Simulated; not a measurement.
# CsCl: how well frozen cores do

Program: an electronic-structure code. Level of theory: DFT PBE, scalar-relativistic. These are calculated values, not measurements.

## (1) The structure to begin with

It takes space group F-43m (No. 216, cubic). The conventional cell has a = 6.439 Å, b = 6.439 Å, c = 6.439 Å, α = 90.00°, β = 90.00°, γ = 90.00°. Cs (site symmetry -43m) is surrounded by 4 Cl at 2.79 Å. Cl (site symmetry -43m) is surrounded by 4 Cs at 2.79 Å.

Structure file:

```
Cs Cl
1.0
     0.00000    3.21951    3.21951
     3.21951    0.00000    3.21951
     3.21951    3.21951    0.00000
Cs Cl
1 1
Direct
  0.00000 0.00000 0.00000
  0.25000 0.25000 0.25000
```

Atoms are numbered in the order of the input: Cs1, Cl2.

## (2) Relaxing the guess with PAW

File input.yaml:

```yaml
crystal:
  lattice:
    - [0.0, 3.2195088072, 3.2195088072]
    - [3.2195088072, 0.0, 3.2195088072]
    - [3.2195088072, 3.2195088072, 0.0]
  atoms:
    - { symbol: Cs, position: [0.0, 0.0, 0.0] }
    - { symbol: Cl, position: [0.25, 0.25, 0.25] }
kpoints:
  mp_grid: { grid: [10, 10, 10] }
scf:
  occupations: { method: fermi_dirac, width: 0.03 }
hamiltonian:
  xc: pbe
  pseudopotentials: { kind: paw }
output:
  forces: true
  stress: true
relax:
  f_tol: 0.005
  max_steps: 80
  cell: {}
```

Command:

```bash
$ dft run input.yaml --threads 1 --pin off --max-ram 2048MiB --backend cpu --events-out ev --progress --plain --runs-dir out
```

**Question.** How long does this run take on 1 thread of Arm Neoverse V2, shared host?

About 40 s.
